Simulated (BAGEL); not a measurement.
**doublet BrHSSi− at 3 levels**

Wanted: a comparison of 3 runs (UHF/3-21G, ROHF/6-31G*, ROHF/def2-SVPD) of doublet BrHSSi−. 

The results are computed with BAGEL 1.2.2.

**1. The structure to begin with**

BrHSSi− has 4 atoms, charge -1, and is taken as a doublet. As SMILES of the parent species, `S[Si]Br`. Geometry: relaxed at PBE0-D4/def2-TZVP. That shape belongs to the parent species and isn't relaxed for this state.

Bond lengths: S1–Si2 2.132 Å, Si2–Br3 2.258 Å, S1–H4 1.347 Å. Angles: S1–Si2–Br3 97.0°, Si2–S1–H4 93.1°.

**2. The energy at UHF/3-21G (density fitting with qzvpp-jkfit) (run 1)**

Input file hf.json:

```json
{ "bagel" : [

{
  "title" : "molecule",
  "basis" : "3-21g",
  "df_basis" : "qzvpp-jkfit",
  "angstrom" : "true",
  "geometry" : [
    { "atom" : "S", "xyz" : [      -0.100100,       0.958900,      -0.584700 ] },
    { "atom" : "Si", "xyz" : [      -0.298800,      -0.908900,       0.423800 ] },
    { "atom" : "Br", "xyz" : [       1.856500,      -1.105400,       1.067300 ] },
    { "atom" : "H", "xyz" : [      -1.402100,       0.995100,      -0.926700 ] }
  ]
},

{ "title" : "uhf", "charge" : -1, "nopen" : 1 },

{ "title" : "print", "file" : "orbitals.molden", "orbitals" : "true" }

]}
```

Command:

```console
BAGEL_NUM_THREADS=1 BAGEL hf.json > hf.out
```

What it wrote:

```text
* using 1 threads per process

  ===============================================================
  ===============================================================

  *** Geometry ***

  { "atom" : "S", "xyz" : [     -0.189162,      1.812058,     -1.104923 ] },
  { "atom" : "Si", "xyz" : [     -0.564650,     -1.717572,      0.800866 ] },
  { "atom" : "Br", "xyz" : [      3.508277,     -2.088903,      2.016905 ] },
  { "atom" : "H", "xyz" : [     -2.649585,      1.880466,     -1.751209 ] },

  Number of auxiliary basis functions:      540

  Since a DF basis is specified, we compute 2- and 3-index integrals:
    o Being stored without compression. Storage requirement is 0.011 GB

  Number of basis functions:       50
  Number of electrons      :       66

    * METHOD: MOLECULE                             0.22

  *** Open-shell HF ***

  === Nuclear Repulsion ===
   273.9404626208

      * DIIS with orbital gradients will be used.

  === UHF iteration (3-21g) ===
      0      -3243.59655697          0.01633300           0.14
      1      -3243.63588552          0.00445666           0.14
      2      -3243.63955645          0.00153151           0.14
[... 12 lines of this table left out ...]
     15      -3243.64026260          0.00000000           0.14
    * SCF iteration converged.

    * S^2 (UHF) is 0.7596

    * Permanent dipole moment:
           (   -0.503536,     0.156783,    -0.213123) a.u.

    * METHOD: UHF                                  2.41

    * METHOD: PRINT                                0.00

  ===============================================================
```

Wall time 2.8 s (1 thread of Arm Neoverse V2, shared host); peak memory 0.093 GiB.

**3. A single-point energy at ROHF/6-31G(d) (density fitting with qzvpp-jkfit, spherical functions) (run 2)**

Input file input.json:

```json
{ "bagel" : [

{
  "title" : "molecule",
  "basis" : "6-31gs.json",
  "df_basis" : "qzvpp-jkfit",
  "angstrom" : true,
  "geometry" : [
    { "atom" : "S", "xyz" : [      -0.100100,       0.958900,      -0.584700 ] },
    { "atom" : "Si", "xyz" : [      -0.298800,      -0.908900,       0.423800 ] },
    { "atom" : "Br", "xyz" : [       1.856500,      -1.105400,       1.067300 ] },
    { "atom" : "H", "xyz" : [      -1.402100,       0.995100,      -0.926700 ] }
  ]
},

{
  "title" : "rohf",
  "charge" : -1,
  "nopen" : 1
},

{
  "title" : "print",
  "file" : "orbitals.molden",
  "orbitals" : true
}

]}
```

The basis set 6-31G* is read from a file made from the Basis Set Exchange's data (not shown).

Command:

```console
BAGEL_NUM_THREADS=1 BAGEL input.json > input.out
```

What it wrote:

```text
* using 1 threads per process

  ===============================================================
  ===============================================================

  *** Geometry ***

  { "atom" : "S", "xyz" : [     -0.189162,      1.812058,     -1.104923 ] },
  { "atom" : "Si", "xyz" : [     -0.564650,     -1.717572,      0.800866 ] },
  { "atom" : "Br", "xyz" : [      3.508277,     -2.088903,      2.016905 ] },
  { "atom" : "H", "xyz" : [     -2.649585,      1.880466,     -1.751209 ] },

  Number of auxiliary basis functions:      540

  Since a DF basis is specified, we compute 2- and 3-index integrals:
    o Being stored without compression. Storage requirement is 0.021 GB

  Number of basis functions:       70
  Number of electrons      :       66

    * METHOD: MOLECULE                             0.31

  *** Open-shell HF ***

  === Nuclear Repulsion ===
   273.9404626208

      * DIIS with orbital gradients will be used.

  === ROHF iteration (6-31gs.json) ===
      0      -3259.11198357          0.01527050           0.21
      1      -3259.15878280          0.00742252           0.21
      2      -3259.16526184          0.00368595           0.21
      3      -3259.16656284          0.00071357           0.20
      4      -3259.16679850          0.00018656           0.21
      5      -3259.16682396          0.00005202           0.21
      6      -3259.16682821          0.00001191           0.20
      7      -3259.16682964          0.00000391           0.21
      8      -3259.16682985          0.00000117           0.21
      9      -3259.16682990          0.00000026           0.21
     10      -3259.16682991          0.00000010           0.21
     11      -3259.16682992          0.00000003           0.21
     12      -3259.16682992          0.00000001           0.21
    * SCF iteration converged.

    * S^2 (ROHF) is 0.7500

    * Permanent dipole moment:
           (   -0.649263,    -0.101911,    -0.102633) a.u.

    * METHOD: ROHF                                 2.95

    * METHOD: PRINT                                0.01

  ===============================================================
```

Run time: 3.6 s. Hardware: 1 thread of Arm Neoverse V2, shared host; peak memory 0.12 GiB.

**4. A single-point energy at ROHF/def2-SVPD (density fitting with qzvpp-jkfit) (run 3)**

Input file calc.json:

```json
{ "bagel": [

{
  "title": "molecule",
  "basis": "def2-svpd.json",
  "df_basis": "qzvpp-jkfit",
  "angstrom": true,
  "geometry": [
    { "atom": "S", "xyz": [   -0.100100,    0.958900,   -0.584700 ] },
    { "atom": "Si", "xyz": [   -0.298800,   -0.908900,    0.423800 ] },
    { "atom": "Br", "xyz": [    1.856500,   -1.105400,    1.067300 ] },
    { "atom": "H", "xyz": [   -1.402100,    0.995100,   -0.926700 ] }
  ]
},
{
  "title": "rohf",
  "charge": -1,
  "nopen": 1
},
{
  "title": "print",
  "file": "orbitals.molden",
  "orbitals": true
}

]}
```

The basis set def2-SVPD is read from a file made from the Basis Set Exchange's data (not shown).

Command:

```console
BAGEL_NUM_THREADS=1 BAGEL calc.json > calc.out
```

What it wrote:

```text
* using 1 threads per process

  ===============================================================
  ===============================================================

  *** Geometry ***

  { "atom" : "S", "xyz" : [     -0.189162,      1.812058,     -1.104923 ] },
  { "atom" : "Si", "xyz" : [     -0.564650,     -1.717572,      0.800866 ] },
  { "atom" : "Br", "xyz" : [      3.508277,     -2.088903,      2.016905 ] },
  { "atom" : "H", "xyz" : [     -2.649585,      1.880466,     -1.751209 ] },

  Number of auxiliary basis functions:      540

  Since a DF basis is specified, we compute 2- and 3-index integrals:
    o Being stored without compression. Storage requirement is 0.043 GB

  Number of basis functions:      100
  Number of electrons      :       66

    * METHOD: MOLECULE                             0.31

  *** Open-shell HF ***

  === Nuclear Repulsion ===
   273.9404626208

      * DIIS with orbital gradients will be used.

  === ROHF iteration (def2-svpd.json) ===
      0      -3258.90709728          0.01714926           0.32
      1      -3258.98078155          0.00961945           0.32
      2      -3258.99496631          0.00454221           0.32
[... 10 lines of this table left out ...]
     13      -3258.99923273          0.00000001           0.32
    * SCF iteration converged.

    * S^2 (ROHF) is 0.7500

    * Permanent dipole moment:
           (   -0.774797,    -0.154765,    -0.103706) a.u.

    * METHOD: ROHF                                 4.82

    * METHOD: PRINT                                0.02

  ===============================================================
```

Wall time 5.4 s (1 thread of Arm Neoverse V2, shared host); peak memory 0.16 GiB.

**5. The series**

```
run                                                                level   energy (Eh)   ⟨S²⟩  wall time
  1                         UHF/3-21G (density fitting with qzvpp-jkfit)  -3243.640263  0.760      2.8 s
  2  ROHF/6-31G* (density fitting with qzvpp-jkfit, spherical functions)  -3259.166830  0.750      3.6 s
  3                    ROHF/def2-SVPD (density fitting with qzvpp-jkfit)  -3258.999233  0.750      5.4 s
```

**6. Results**

```
           quantity           value
run 3: total energy  -3258.99923 Eh
        run 3: ⟨S²⟩           0.750
```

In words: All runs together took 12 s, the longest 5.4 s.
